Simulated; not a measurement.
**B2H3Br: geometry optimisation**

The task: find the minimum of B2H3Br nearest to the start.

Method: RHF/def2-TZVP; program: unnamed code.

### Step 1. The system as given

SMILES `BBBr`, 6 atoms, charge 0, spin multiplicity 1.

Atoms are counted from 1 here; the program's logs count them from 0.

Bond lengths: B1–B2 1.653 Å, B1–H4 1.220 Å, B1–H5 1.219 Å, B2–Br3 1.936 Å, B2–H6 1.213 Å. Angles: B2–B1–H4 121.7°, B2–B1–H5 121.7°, H4–B1–H5 116.3°, B1–B2–Br3 106.7°, B1–B2–H6 136.4°, Br3–B2–H6 116.8°.

As a file:

| atom | x (Å) | y (Å) | z (Å) |
| --- | --- | --- | --- |
| B1 | -0.24824 | 0.01186 | -0.83630 |
| B2 | 0.16554 | -0.36391 | 0.71895 |
| Br3 | 0.65137 | 1.29920 | 1.58286 |
| H4 | -1.38273 | 0.34543 | -1.13464 |
| H5 | 0.58551 | 0.07744 | -1.72382 |
| H6 | 0.22855 | -1.37003 | 1.39296 |

### Step 2. Relaxation

input.yaml reads:

```yaml
crystal:
  periodic: [false, false, false]
  atoms:
    - { symbol: B, position_ang: [-0.248244, 0.011862, -0.836303] }
    - { symbol: B, position_ang: [0.165538, -0.363912, 0.71895] }
    - { symbol: Br, position_ang: [0.651372, 1.2992, 1.582858] }
    - { symbol: H, position_ang: [-1.38273, 0.345435, -1.134644] }
    - { symbol: H, position_ang: [0.58551, 0.077443, -1.723816] }
    - { symbol: H, position_ang: [0.228554, -1.370027, 1.392964] }
basis:
  gaussian: { orbitals: def2-TZVP }
hamiltonian:
  xc: hf
output:
  forces: true
relax:
  f_tol: 0.003
  max_steps: 120
```

Started as:

```sh
$ dft run input.yaml --threads 1 --pin off --max-ram 2560MiB --backend cpu --events-out ev --progress --plain --runs-dir out
```

Standard output:

```text
Warning: RAYON_NUM_THREADS=1 ignored (pool sized by the plan → 1); use --threads N
The last accepted step is kept in <dir> (removed where the run ends without a failure and the disk answers)
Engine: dft, x86_64-unknown-linux-gnu
Functional definition: HF
  exchange = exact_x
  correlation = 0
1037 factors; their error is unknown
mean field evaluation 1: about -71387.1839 eV, gradient 1.4e1 eV
mean field evaluation 2: about -71388.1446 eV, gradient 4.1e0 eV
mean field evaluation 4: about -71388.2525 eV, gradient 3.0e-1 eV
mean field evaluation 8: about -71388.2532 eV, gradient 3.7e-2 eV
mean field evaluation 16: about -71390.0560 eV, gradient 1.3e-5 eV
mean field -71390.05600408 eV, -2623.5361682320 hartree, gradient 1.3e-5 eV, S^2 0.000000; 0 other end points of the search recorded, 0 dependent functions left out
the calculation of the forces begins
reference -71390.05600408 eV, -2623.5361682320 hartree; 24, 24 occupied and 104, 104 virtual orbitals, 1037 factors
relax step   1: F+E_penalty+E_count = -71390.05600408 eV  Δ(F+E_penalty+E_count) = +0.000e0 eV  max|allowed force component| = 1.230e0 eV/Å  Δτ_max = 0.0000 Å  (33 SCF iters, accepted)
these checks for a lower state are left out or cut short: starts, cluster_reference, orbital_swaps, neighbouring_geometries, increment
1037 factors; their error is unknown
mean field -71390.11578751 eV, -2623.5383652324 hartree, gradient 2.7e-5 eV, S^2 0.000000; 0 other end points of the search recorded, 0 dependent functions left out
the calculation of the forces begins
reference -71390.11578751 eV, -2623.5383652324 hartree; 24, 24 occupied and 104, 104 virtual orbitals, 1037 factors
relax step   2: F+E_penalty+E_count = -71390.11578751 eV  Δ(F+E_penalty+E_count) = -5.978e-2 eV  max|allowed force component| = 3.046e-1 eV/Å  Δτ_max = 0.0823 Å  (30 SCF iters, accepted)
these checks for a lower state are left out or cut short: starts, cluster_reference, orbital_swaps, neighbouring_geometries, increment
1037 factors; their error is unknown
mean field -71390.11978170 eV, -2623.5385120164 hartree, gradient 1.7e-5 eV, S^2 0.000000; 0 other end points of the search recorded, 0 dependent functions left out
the calculation of the forces begins
reference -71390.11978170 eV, -2623.5385120164 hartree; 24, 24 occupied and 104, 104 virtual orbitals, 1037 factors
relax step   3: F+E_penalty+E_count = -71390.11978170 eV  Δ(F+E_penalty+E_count) = -3.994e-3 eV  max|allowed force component| = 6.614e-1 eV/Å  Δτ_max = 0.1177 Å  (39 SCF iters, accepted)
these checks for a lower state are left out or cut short: starts, cluster_reference, orbital_swaps, neighbouring_geometries, increment
1037 factors; their error is unknown
mean field evaluation 32: about -71388.3225 eV, gradient 1.9e0 eV
mean field -71390.13412780 eV, -2623.5390392259 hartree, gradient 2.3e-5 eV, S^2 0.000000; 0 other end points of the search recorded, 0 dependent functions left out
the calculation of the forces begins
reference -71390.13412780 eV, -2623.5390392259 hartree; 24, 24 occupied and 104, 104 virtual orbitals, 1037 factors
relax step   4: F+E_penalty+E_count = -71390.13412780 eV  Δ(F+E_penalty+E_count) = -1.435e-2 eV  max|allowed force component| = 2.402e-1 eV/Å  Δτ_max = 0.0335 Å  (31 SCF iters, accepted)
these checks for a lower state are left out or cut short: starts, cluster_reference, orbital_swaps, neighbouring_geometries, increment
1037 factors; their error is unknown
mean field -71390.13571988 eV, -2623.5390977337 hartree, gradient 1.0e-5 eV, S^2 0.000000; 0 other end points of the search recorded, 0 dependent functions left out
the calculation of the forces begins
reference -71390.13571988 eV, -2623.5390977337 hartree; 24, 24 occupied and 104, 104 virtual orbitals, 1037 factors
relax step   5: F+E_penalty+E_count = -71390.13571988 eV  Δ(F+E_penalty+E_count) = -1.592e-3 eV  max|allowed force component| = 9.872e-2 eV/Å  Δτ_max = 0.0078 Å  (31 SCF iters, accepted)
these checks for a lower state are left out or cut short: starts, cluster_reference, orbital_swaps, neighbouring_geometries, increment
1037 factors; their error is unknown
mean field -71390.13626775 eV, -2623.5391178674 hartree, gradient 1.0e-5 eV, S^2 0.000000; 0 other end points of the search recorded, 0 dependent functions left out
the calculation of the forces begins
reference -71390.13626775 eV, -2623.5391178674 hartree; 24, 24 occupied and 104, 104 virtual orbitals, 1037 factors
relax step   6: F+E_penalty+E_count = -71390.13626775 eV  Δ(F+E_penalty+E_count) = -5.479e-4 eV  max|allowed force component| = 8.072e-3 eV/Å  Δτ_max = 0.0085 Å  (31 SCF iters, accepted)
these checks for a lower state are left out or cut short: starts, cluster_reference, orbital_swaps, neighbouring_geometries, increment
1037 factors; their error is unknown
mean field -71390.13634942 eV, -2623.5391208686 hartree, gradient 1.1e-5 eV, S^2 0.000000; 0 other end points of the search recorded, 0 dependent functions left out
the calculation of the forces begins
reference -71390.13634942 eV, -2623.5391208686 hartree; 24, 24 occupied and 104, 104 virtual orbitals, 1037 factors
relax step   7: F+E_penalty+E_count = -71390.13634942 eV  Δ(F+E_penalty+E_count) = -8.167e-5 eV  max|allowed force component| = 2.930e-3 eV/Å  Δτ_max = 0.0077 Å  (32 SCF iters, accepted)
1037 factors; their error is unknown
mean field evaluation 64: about -71388.3243 eV, gradient 1.3e0 eV
mean field -71390.13634942 eV, -2623.5391208686 hartree, gradient 1.6e-5 eV, S^2 0.000000; 1 other end points of the search recorded, 0 dependent functions left out
the calculation of the forces begins
reference -71390.13634942 eV, -2623.5391208686 hartree; 24, 24 occupied and 104, 104 virtual orbitals, 1037 factors
Total energy: -71390.13634942 eV, -2623.5391208686 hartree
Atom 0 at    -0.258963     0.018785    -0.874403 Å, force     0.000966     0.001914     0.002901 eV/Å
Atom 1 at     0.181037    -0.257792     0.723265 Å, force    -0.000339    -0.002929    -0.001745 eV/Å
Atom 2 at     0.706808     1.281060     1.777360 Å, force     0.000363     0.001934     0.000708 eV/Å
Atom 3 at    -1.387601     0.259887    -1.168467 Å, force    -0.000942    -0.000739    -0.000137 eV/Å
Atom 4 at     0.550108    -0.005083    -1.748059 Å, force     0.000472    -0.000972    -0.000301 eV/Å
Atom 5 at     0.208611    -1.296856     1.290313 Å, force    -0.000520     0.000792    -0.001427 eV/Å
Dipole moment:    -0.076734    -0.219617    -0.156086 e Å
```

It took 23 s on 1 thread of Intel Xeon Platinum 8375C at 2.90GHz (Ice Lake), shared host; peak memory 0.25 GiB.

Step by step:

| step | energy from step 1 (eV) | largest force component (eV/Å) |
| --- | --- | --- |
| 1 | 0.0000 | 1.2299 |
| 2 | -0.0598 | 0.3046 |
| 3 | -0.0638 | 0.6614 |
| 4 | -0.0781 | 0.2402 |
| 5 | -0.0797 | 0.0987 |
| 6 | -0.0803 | 0.0081 |
| 7 | -0.0803 | 0.0029 |

Bonds that changed most:

| bond | before (Å) | after (Å) | change (Å) |
| --- | --- | --- | --- |
| B2–H6 | 1.213 | 1.184 | -0.029 |
| B1–H4 | 1.220 | 1.191 | -0.029 |
| B1–H5 | 1.219 | 1.191 | -0.028 |
| B1–B2 | 1.653 | 1.680 | +0.027 |
| B2–Br3 | 1.936 | 1.938 | +0.002 |

### Step 3. Results

```
             quantity      value
        energy gained  0.0803 eV
root mean square move    0.121 Å
        dipole moment     1.35 D
```

**Reading.** Bond lengths: B1–B2 1.680 Å, B1–H4 1.191 Å, B1–H5 1.191 Å, B2–Br3 1.938 Å, B2–H6 1.184 Å. Angles: B2–B1–H4 121.1°, B2–B1–H5 121.1°, H4–B1–H5 117.8°, B1–B2–Br3 117.2°, B1–B2–H6 127.3°, Br3–B2–H6 115.5°. No frequencies were computed here.
